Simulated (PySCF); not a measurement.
# C5H7B: spin-spin couplings at several levels of theory, part 3 of 4

PySCF 2.14.0. Atoms count from 0. Earlier steps stand in the parts before.

**8. Indirect couplings: B97-2/pcJ-1**

Job settings and geometry (Å):

```
{"job": {"kind": "j", "xc": "B97-2", "basis": "pcJ-1"}, "charge": 0, "multiplicity": 1}
B      1.997804    -0.980240    -0.458989
C      1.332272     0.350391    -0.211421
C      1.142049     1.665806    -0.128557
C     -0.014791     0.901925     0.105282
C     -1.289436     0.649395     0.395471
C     -1.895581    -0.717479     0.440985
H      1.717489    -1.596859    -1.459369
H      2.748952    -1.458640     0.356307
H      1.604658     2.635271    -0.306837
H     -1.928594     1.507866     0.629401
H     -2.681347    -0.850317    -0.323049
H     -1.135344    -1.495113     0.265627
H     -2.366820    -0.925348     1.417005
```

With the program's defaults for keys left out, this is: B97-2/pcJ-1 indirect spin-spin coupling, non-relativistic, gas phase.

The program printed:

```text
coarse grid: 10856 points
cycle   1  E = -219.3265584175  dE =  7.176e-01  |g| = 3.736e-01  |ddm| = 3.040e+00
cycle   2  E = -219.3004928205  dE =  2.607e-02  |g| = 4.855e-01  |ddm| = 8.263e-01
cycle   3  E = -219.3648582187  dE = -6.437e-02  |g| = 8.540e-02  |ddm| = 5.299e-01
cycle   4  E = -219.3663632085  dE = -1.505e-03  |g| = 4.173e-02  |ddm| = 1.200e-01
cycle   5  E = -219.3668008832  dE = -4.377e-04  |g| = 1.040e-02  |ddm| = 4.492e-02
cycle   6  E = -219.3668269027  dE = -2.602e-05  |g| = 3.107e-03  |ddm| = 1.061e-02
cycle   7  E = -219.3668291556  dE = -2.253e-06  |g| = 5.872e-04  |ddm| = 2.781e-03
final grid: 104856 points
cycle   8  E = -219.3938897901  dE = -1.202e-04  |g| = 3.289e-03  |ddm| = 3.353e-02
cycle   9  E = -219.3938892657  dE =  5.244e-07  |g| = 2.737e-03  |ddm| = 4.482e-03
cycle  10  E = -219.3938906659  dE = -1.400e-06  |g| = 1.478e-03  |ddm| = 3.491e-03
cycle  11  E = -219.3938911960  dE = -5.301e-07  |g| = 4.008e-04  |ddm| = 1.407e-03
cycle  12  E = -219.3938912329  dE = -3.696e-08  |g| = 7.629e-05  |ddm| = 3.176e-04
cycle  13  E = -219.3938912342  dE = -1.271e-09  |g| = 3.136e-05  |ddm| = 9.235e-05
cycle  14  E = -219.3938912344  dE = -2.285e-10  |g| = 9.656e-06  |ddm| = 3.132e-05
converged SCF energy = -219.3938912344

Indirect spin-spin couplings (Hz)
  i      j    bonds     total        FC       PSO       DSO        SD
  0 B    1 C    1     90.177    92.490    -2.783     0.201     0.269
  0 B    2 C    2      0.326     0.812    -0.391    -0.148     0.052
  0 B    3 C    2     -0.363     0.180    -0.496    -0.063     0.016
  0 B    4 C    3     -0.329    -0.189     0.011    -0.054    -0.097
  0 B    5 C    4      0.237     0.246    -0.029    -0.003     0.023
  0 B    6 H    1    140.912   141.412    -1.399     0.365     0.534
  0 B    7 H    1    141.231   141.736    -1.399     0.350     0.544
  0 B    8 H    3      2.285     2.344     0.421    -0.491     0.011
  0 B    9 H    4      1.841     1.873     0.406    -0.406    -0.031
  0 B   11 H    5      0.392     0.245    -0.206     0.325     0.028
  0 B   12 H    5     -0.202    -0.222     0.179    -0.173     0.015
  1 C    2 C    1     38.905    46.329    -7.580     0.155         -
  1 C    3 C    1     -0.237     1.596    -2.020     0.187         -
  1 C    4 C    2     -2.200    -0.871    -1.251    -0.078         -
  1 C    5 C    3      2.089     2.148    -0.045    -0.014         -
  1 C    6 H    2      0.796     1.237    -0.389    -0.052         -
  1 C    7 H    2      2.102     2.541    -0.368    -0.071         -
  1 C    8 H    2      0.057     1.018    -0.194    -0.767         -
  1 C    9 H    3      6.210     6.735    -0.046    -0.479         -
  1 C   10 H    4      0.431     0.527     0.098    -0.195         -
  1 C   12 H    4      0.467     0.572     0.104    -0.208         -
  2 C    3 C    1     39.090    42.454    -3.549     0.185         -
  2 C    4 C    2     -0.875     0.143    -0.909    -0.109         -
  2 C    5 C    3      5.272     5.342     0.013    -0.083         -
  2 C    6 H    3      6.804     6.809     0.325    -0.330         -
  2 C    7 H    3      4.287     4.361     0.219    -0.293         -
  2 C    8 H    1    224.450   224.830    -1.122     0.742         -
  2 C    9 H    3      1.951     2.111     0.076    -0.235         -
  2 C   10 H    4     -0.274    -0.221     0.254    -0.308         -
  2 C   12 H    4     -0.930    -0.868     0.255    -0.317         -
  3 C    4 C    1    110.206   116.268    -6.301     0.239         -
  3 C    5 C    2      0.611     0.781    -0.149    -0.020         -
  3 C    6 H    3     -1.433    -1.342     0.018    -0.109         -
  3 C    7 H    3     -0.537    -0.417     0.090    -0.210         -
  3 C    8 H    2      5.266     5.398     0.541    -0.673         -
  3 C    9 H    2      6.144     7.432    -1.016    -0.272         -
  3 C   10 H    3      8.386     8.504     0.172    -0.289         -
  3 C   11 H    3      8.280     8.600    -0.458     0.138         -
  3 C   12 H    3      7.255     7.354     0.219    -0.318         -
  4 C    5 C    1     49.975    50.715    -0.916     0.176         -
  4 C    6 H    4      0.594     0.677     0.028    -0.111         -
  4 C    7 H    4      0.466     0.526     0.116    -0.176         -
  4 C    8 H    3     -1.413    -1.178     0.168    -0.402         -
  4 C    9 H    1    152.758   150.979     0.952     0.827         -
  4 C   10 H    2     -6.760    -6.776     0.219    -0.203         -
  4 C   11 H    2     -5.064    -5.005     0.129    -0.188         -
  4 C   12 H    2     -6.632    -6.617     0.185    -0.200         -
  5 C    6 H    5     -0.237    -0.214    -0.029     0.006         -
  5 C    7 H    5     -0.270    -0.250     0.055    -0.075         -
  5 C    8 H    4      1.427     1.440     0.305    -0.318         -
  5 C    9 H    2      4.419     4.464     0.312    -0.357         -
  5 C   10 H    1    121.026   119.307     1.152     0.566         -
  5 C   11 H    1    116.730   114.985     1.124     0.620         -
  5 C   12 H    1    119.920   118.200     1.155     0.564         -
  6 H    7 H    2     -6.733    -6.571     1.850    -2.012         -
  6 H    8 H    4     -3.393    -3.321     1.105    -1.177         -
  6 H    9 H    5     -0.919    -0.837     0.923    -1.005         -
  6 H   10 H    6      0.749     0.791     0.117    -0.158         -
  6 H   11 H    6      0.246     0.175    -0.857     0.928         -
  6 H   12 H    6      1.053     1.107     0.552    -0.606         -
  7 H    8 H    4     -3.071    -2.995     0.971    -1.047         -
  7 H    9 H    5     -0.868    -0.786     0.923    -1.005         -
  7 H   10 H    6      0.953     1.015     0.624    -0.686         -
  7 H   12 H    6      0.634     0.688     0.366    -0.420         -
  8 H    9 H    4      0.356     0.449     0.719    -0.813         -
  8 H   10 H    5      0.378     0.459     0.985    -1.067         -
  9 H   10 H    3      3.007     3.102     0.916    -1.011         -
  9 H   11 H    3     11.555    11.630     2.791    -2.866         -
  9 H   12 H    3      4.118     4.207     0.710    -0.798         -
 10 H   11 H    2    -13.390   -13.454     2.545    -2.481         -
 10 H   12 H    2    -15.722   -15.816     2.660    -2.566         -
 11 H   12 H    2    -12.583   -12.640     2.573    -2.517         -
```

Run time: 34 s. Hardware: 1 thread of Arm Neoverse V1, shared host; peak memory 0.97 GiB.

Key values: J(C2,H8) 224.4 Hz, J(C4,H9) 152.8 Hz, J(B0,H6) 141.1 Hz (means over like pairs).

**9. Indirect couplings: CAM-B3LYP/pcJ-1**

Settings changed since step 8:

```diff
@@ -1,2 +1,2 @@
-{"job": {"kind": "j", "xc": "B97-2", "basis": "pcJ-1"}, "charge": 0, "multiplicity": 1}
+{"job": {"kind": "j", "xc": "CAM-B3LYP", "basis": "pcJ-1"}, "charge": 0, "multiplicity": 1}
 B      1.997804    -0.980240    -0.458989
```

With the program's defaults for keys left out, this is: CAM-B3LYP/pcJ-1 indirect spin-spin coupling, non-relativistic, gas phase.

The program printed:

```text
coarse grid: 10856 points
cycle   1  E = -219.2466597539  dE =  9.149e-01  |g| = 3.287e-01  |ddm| = 3.036e+00
cycle   2  E = -219.2554152761  dE = -8.756e-03  |g| = 3.068e-01  |ddm| = 5.880e-01
cycle   3  E = -219.2788104703  dE = -2.340e-02  |g| = 5.773e-02  |ddm| = 2.966e-01
cycle   4  E = -219.2795492090  dE = -7.387e-04  |g| = 2.788e-02  |ddm| = 7.247e-02
cycle   5  E = -219.2797401689  dE = -1.910e-04  |g| = 4.059e-03  |ddm| = 2.572e-02
cycle   6  E = -219.2797452979  dE = -5.129e-06  |g| = 2.261e-03  |ddm| = 6.620e-03
final grid: 104856 points
cycle   7  E = -219.3299243428  dE = -9.239e-05  |g| = 4.123e-03  |ddm| = 1.554e-02
cycle   8  E = -219.3299242971  dE =  4.575e-08  |g| = 3.856e-03  |ddm| = 6.423e-03
cycle   9  E = -219.3299279238  dE = -3.627e-06  |g| = 5.773e-04  |ddm| = 3.334e-03
cycle  10  E = -219.3299279853  dE = -6.150e-08  |g| = 3.215e-04  |ddm| = 6.591e-04
cycle  11  E = -219.3299280099  dE = -2.458e-08  |g| = 4.518e-05  |ddm| = 2.347e-04
cycle  12  E = -219.3299280110  dE = -1.059e-09  |g| = 2.744e-05  |ddm| = 8.149e-05
cycle  13  E = -219.3299280114  dE = -4.230e-10  |g| = 5.577e-06  |ddm| = 4.649e-05
converged SCF energy = -219.3299280114

Indirect spin-spin couplings (Hz)
  i      j    bonds     total        FC       PSO       DSO        SD
  0 B    1 C    1     87.630    89.906    -2.840     0.199     0.365
  0 B    2 C    2     -0.477     0.030    -0.381    -0.148     0.023
  0 B    3 C    2     -0.481     0.057    -0.501    -0.063     0.026
  0 B    4 C    3     -0.517    -0.390     0.025    -0.054    -0.098
  0 B    5 C    4      0.221     0.229    -0.029    -0.003     0.024
  0 B    6 H    1    144.026   144.658    -1.475     0.352     0.491
  0 B    7 H    1    144.096   144.735    -1.477     0.336     0.501
  0 B    8 H    3      1.524     1.588     0.423    -0.492     0.005
  0 B    9 H    4      0.807     0.827     0.410    -0.406    -0.024
  0 B   10 H    5     -0.568    -0.564     0.151    -0.158     0.004
  0 B   11 H    5      0.194     0.038    -0.199     0.325     0.031
  0 B   12 H    5     -0.486    -0.508     0.181    -0.173     0.014
  1 C    2 C    1     41.422    49.425    -8.157     0.153         -
  1 C    3 C    1      1.226     3.179    -2.139     0.186         -
  1 C    4 C    2     -2.592    -1.157    -1.357    -0.078         -
  1 C    5 C    3      2.313     2.373    -0.046    -0.014         -
  1 C    6 H    2      1.784     2.227    -0.389    -0.054         -
  1 C    7 H    2      3.269     3.712    -0.371    -0.073         -
  1 C    8 H    2      1.329     2.296    -0.199    -0.769         -
  1 C    9 H    3      6.987     7.538    -0.072    -0.479         -
  1 C   10 H    4      0.231     0.333     0.093    -0.195         -
  1 C   11 H    4     -0.181    -0.144    -0.245     0.208         -
  1 C   12 H    4      0.284     0.395     0.098    -0.208         -
  2 C    3 C    1     43.443    46.861    -3.603     0.184         -
  2 C    4 C    2     -0.514     0.568    -0.973    -0.109         -
  2 C    5 C    3      5.304     5.380     0.007    -0.083         -
  2 C    6 H    3      6.385     6.379     0.336    -0.331         -
  2 C    7 H    3      3.786     3.848     0.231    -0.293         -
  2 C    8 H    1    243.280   243.747    -1.203     0.737         -
  2 C    9 H    3      2.249     2.412     0.073    -0.235         -
  2 C   10 H    4     -0.442    -0.388     0.253    -0.308         -
  2 C   12 H    4     -0.940    -0.879     0.255    -0.317         -
  3 C    4 C    1    114.620   121.522    -7.138     0.236         -
  3 C    5 C    2      0.595     0.800    -0.183    -0.021         -
  3 C    6 H    3     -1.576    -1.481     0.014    -0.109         -
  3 C    7 H    3     -0.625    -0.511     0.097    -0.210         -
  3 C    8 H    2      6.095     6.216     0.553    -0.674         -
  3 C    9 H    2      6.030     7.408    -1.104    -0.274         -
  3 C   10 H    3      8.450     8.574     0.165    -0.290         -
  3 C   11 H    3      8.886     9.221    -0.472     0.138         -
  3 C   12 H    3      7.534     7.639     0.213    -0.318         -
  4 C    5 C    1     52.402    53.028    -0.801     0.175         -
  4 C    6 H    4      0.634     0.718     0.028    -0.111         -
  4 C    7 H    4      0.506     0.570     0.112    -0.176         -
  4 C    8 H    3     -1.454    -1.212     0.161    -0.403         -
  4 C    9 H    1    165.332   163.499     1.013     0.820         -
  4 C   10 H    2     -7.292    -7.309     0.219    -0.203         -
  4 C   11 H    2     -5.539    -5.481     0.130    -0.189         -
  4 C   12 H    2     -7.090    -7.077     0.187    -0.200         -
  5 C    6 H    5     -0.253    -0.233    -0.027     0.006         -
  5 C    7 H    5     -0.292    -0.272     0.055    -0.075         -
  5 C    8 H    4      1.485     1.497     0.305    -0.318         -
  5 C    9 H    2      4.750     4.786     0.322    -0.357         -
  5 C   10 H    1    131.938   130.148     1.231     0.559         -
  5 C   11 H    1    126.586   124.763     1.208     0.615         -
  5 C   12 H    1    130.578   128.786     1.234     0.558         -
  6 H    7 H    2     -6.727    -6.558     1.853    -2.022         -
  6 H    8 H    4     -3.924    -3.852     1.106    -1.178         -
  6 H    9 H    5     -0.972    -0.889     0.922    -1.005         -
  6 H   10 H    6      0.922     0.964     0.117    -0.159         -
  6 H   12 H    6      1.217     1.271     0.551    -0.606         -
  7 H    8 H    4     -3.566    -3.492     0.974    -1.048         -
  7 H    9 H    5     -0.910    -0.826     0.921    -1.005         -
  7 H   10 H    6      1.126     1.189     0.623    -0.686         -
  7 H   12 H    6      0.786     0.840     0.366    -0.420         -
  8 H    9 H    4      0.607     0.700     0.719    -0.812         -
  8 H   10 H    5      0.300     0.384     0.983    -1.067         -
  8 H   12 H    5     -0.161    -0.076     1.038    -1.123         -
  9 H   10 H    3      3.746     3.844     0.913    -1.011         -
  9 H   11 H    3     13.361    13.436     2.792    -2.867         -
  9 H   12 H    3      4.856     4.946     0.708    -0.797         -
 10 H   11 H    2    -15.300   -15.355     2.537    -2.482         -
 10 H   12 H    2    -18.329   -18.413     2.654    -2.569         -
 11 H   12 H    2    -14.501   -14.548     2.565    -2.518         -
```

Wall time 51 s (1 thread of Arm Neoverse V1, shared host); peak memory 1.1 GiB.

In short: J(C2,H8) 243.3 Hz, J(C4,H9) 165.3 Hz, J(B0,H6) 144.1 Hz (means over like pairs).

**10. J couplings: BHandHLYP/pcJ-1**

Settings changed since step 9:

```diff
@@ -1,2 +1,2 @@
-{"job": {"kind": "j", "xc": "CAM-B3LYP", "basis": "pcJ-1"}, "charge": 0, "multiplicity": 1}
+{"job": {"kind": "j", "xc": "BHandHLYP", "basis": "pcJ-1"}, "charge": 0, "multiplicity": 1}
 B      1.997804    -0.980240    -0.458989
```

Level: BHandHLYP/pcJ-1 indirect spin-spin coupling, non-relativistic, gas phase.

The program printed:

```text
coarse grid: 10856 points
cycle   1  E = -219.2541035738  dE =  9.633e-01  |g| = 3.262e-01  |ddm| = 2.997e+00
cycle   2  E = -219.2699846570  dE = -1.588e-02  |g| = 2.714e-01  |ddm| = 5.906e-01
cycle   3  E = -219.2884643227  dE = -1.848e-02  |g| = 6.792e-02  |ddm| = 3.015e-01
cycle   4  E = -219.2896056205  dE = -1.141e-03  |g| = 2.454e-02  |ddm| = 8.191e-02
cycle   5  E = -219.2897559485  dE = -1.503e-04  |g| = 3.706e-03  |ddm| = 2.372e-02
cycle   6  E = -219.2897601625  dE = -4.214e-06  |g| = 1.873e-03  |ddm| = 5.455e-03
final grid: 104856 points
cycle   7  E = -219.3224040897  dE = -4.462e-05  |g| = 2.880e-03  |ddm| = 1.619e-02
cycle   8  E = -219.3224041812  dE = -9.159e-08  |g| = 2.956e-03  |ddm| = 5.406e-03
cycle   9  E = -219.3224063885  dE = -2.207e-06  |g| = 2.930e-04  |ddm| = 2.577e-03
cycle  10  E = -219.3224064036  dE = -1.509e-08  |g| = 1.982e-04  |ddm| = 4.266e-04
cycle  11  E = -219.3224064134  dE = -9.806e-09  |g| = 3.451e-05  |ddm| = 1.603e-04
cycle  12  E = -219.3224064138  dE = -4.159e-10  |g| = 1.527e-05  |ddm| = 5.007e-05
converged SCF energy = -219.3224064138

Indirect spin-spin couplings (Hz)
  i      j    bonds     total        FC       PSO       DSO        SD
  0 B    1 C    1     96.909    98.947    -2.640     0.198     0.404
  0 B    2 C    2     -2.446    -1.984    -0.338    -0.148     0.025
  0 B    3 C    2     -0.093     0.378    -0.456    -0.063     0.048
  0 B    4 C    3     -1.092    -0.952     0.015    -0.054    -0.101
  0 B    5 C    4      0.434     0.440    -0.024    -0.003     0.021
  0 B    6 H    1    155.227   155.812    -1.374     0.343     0.446
  0 B    7 H    1    155.008   155.596    -1.372     0.327     0.456
  0 B    8 H    3      2.328     2.388     0.433    -0.492     0.000
  0 B    9 H    4      0.974     1.000     0.403    -0.407    -0.022
  0 B   10 H    5     -0.818    -0.812     0.151    -0.159     0.003
  0 B   11 H    5      0.161     0.011    -0.206     0.326     0.030
  0 B   12 H    5     -0.715    -0.734     0.179    -0.173     0.012
  1 C    2 C    1     53.684    61.454    -7.921     0.152         -
  1 C    3 C    1      4.885     6.943    -2.244     0.185         -
  1 C    4 C    2     -2.369    -0.930    -1.361    -0.078         -
  1 C    5 C    3      2.222     2.280    -0.044    -0.014         -
  1 C    6 H    2     -0.424    -0.011    -0.359    -0.054         -
  1 C    7 H    2      1.153     1.569    -0.342    -0.074         -
  1 C    8 H    2     -1.719    -0.781    -0.167    -0.771         -
  1 C    9 H    3      7.703     8.269    -0.087    -0.479         -
  1 C   10 H    4      0.763     0.866     0.092    -0.195         -
  1 C   11 H    4     -0.179    -0.139    -0.248     0.207         -
  1 C   12 H    4      0.762     0.873     0.097    -0.209         -
  2 C    3 C    1     52.067    55.414    -3.530     0.183         -
  2 C    4 C    2     -2.062    -0.957    -0.995    -0.109         -
  2 C    5 C    3      6.156     6.232     0.008    -0.083         -
  2 C    6 H    3      9.591     9.577     0.345    -0.331         -
  2 C    7 H    3      6.581     6.635     0.240    -0.294         -
  2 C    8 H    1    261.216   261.735    -1.242     0.723         -
  2 C    9 H    3      2.852     3.023     0.065    -0.236         -
  2 C   10 H    4     -1.210    -1.154     0.252    -0.308         -
  2 C   11 H    4     -0.270    -0.087     0.078    -0.261         -
  2 C   12 H    4     -1.585    -1.522     0.254    -0.317         -
  3 C    4 C    1    128.230   135.044    -7.049     0.235         -
  3 C    5 C    2     -1.688    -1.492    -0.175    -0.021         -
  3 C    6 H    3     -2.311    -2.219     0.018    -0.109         -
  3 C    7 H    3     -1.184    -1.076     0.103    -0.211         -
  3 C    8 H    2      5.643     5.748     0.571    -0.675         -
  3 C    9 H    2      1.994     3.376    -1.106    -0.276         -
  3 C   10 H    3     11.528    11.652     0.167    -0.290         -
  3 C   11 H    3      9.039     9.369    -0.468     0.137         -
  3 C   12 H    3     10.158    10.262     0.215    -0.319         -
  4 C    5 C    1     62.899    63.576    -0.851     0.175         -
  4 C    6 H    4      1.217     1.301     0.027    -0.112         -
  4 C    7 H    4      1.006     1.072     0.110    -0.176         -
  4 C    8 H    3     -1.740    -1.485     0.148    -0.403         -
  4 C    9 H    1    180.464   178.643     1.008     0.813         -
  4 C   10 H    2    -11.280   -11.294     0.219    -0.204         -
  4 C   11 H    2     -7.524    -7.458     0.124    -0.190         -
  4 C   12 H    2    -10.679   -10.665     0.187    -0.201         -
  5 C    6 H    5     -0.412    -0.393    -0.025     0.006         -
  5 C    7 H    5     -0.440    -0.422     0.056    -0.075         -
  5 C    8 H    4      1.485     1.500     0.304    -0.318         -
  5 C    9 H    2      3.572     3.610     0.321    -0.359         -
  5 C   10 H    1    145.238   143.509     1.176     0.553         -
  5 C   11 H    1    138.949   137.184     1.157     0.609         -
  5 C   12 H    1    143.739   142.008     1.180     0.551         -
  6 H    7 H    2     -7.634    -7.464     1.862    -2.033         -
  6 H    8 H    4     -5.132    -5.061     1.109    -1.180         -
  6 H    9 H    5     -1.134    -1.049     0.921    -1.006         -
  6 H   10 H    6      1.149     1.191     0.117    -0.160         -
  6 H   11 H    6      0.170     0.096    -0.855     0.929         -
  6 H   12 H    6      1.443     1.499     0.551    -0.607         -
  7 H    8 H    4     -4.664    -4.591     0.977    -1.050         -
  7 H    9 H    5     -1.030    -0.944     0.920    -1.006         -
  7 H   10 H    6      1.346     1.411     0.623    -0.688         -
  7 H   12 H    6      0.976     1.031     0.366    -0.421         -
  8 H    9 H    4      0.776     0.872     0.719    -0.815         -
  8 H   10 H    5      0.479     0.565     0.983    -1.068         -
  9 H   10 H    3      4.863     4.961     0.919    -1.017         -
  9 H   11 H    3     14.354    14.430     2.795    -2.871         -
  9 H   12 H    3      5.789     5.878     0.714    -0.803         -
 10 H   11 H    2    -18.362   -18.402     2.538    -2.498         -
 10 H   12 H    2    -21.771   -21.841     2.655    -2.585         -
 11 H   12 H    2    -17.553   -17.584     2.566    -2.534         -
```

It took 39 s on 1 thread of Arm Neoverse V1, shared host; peak memory 1 GiB.

This run: J(C2,H8) 261.2 Hz, J(C4,H9) 180.5 Hz, J(B0,H6) 155.1 Hz (means over like pairs).

[end of part 3 of 4]
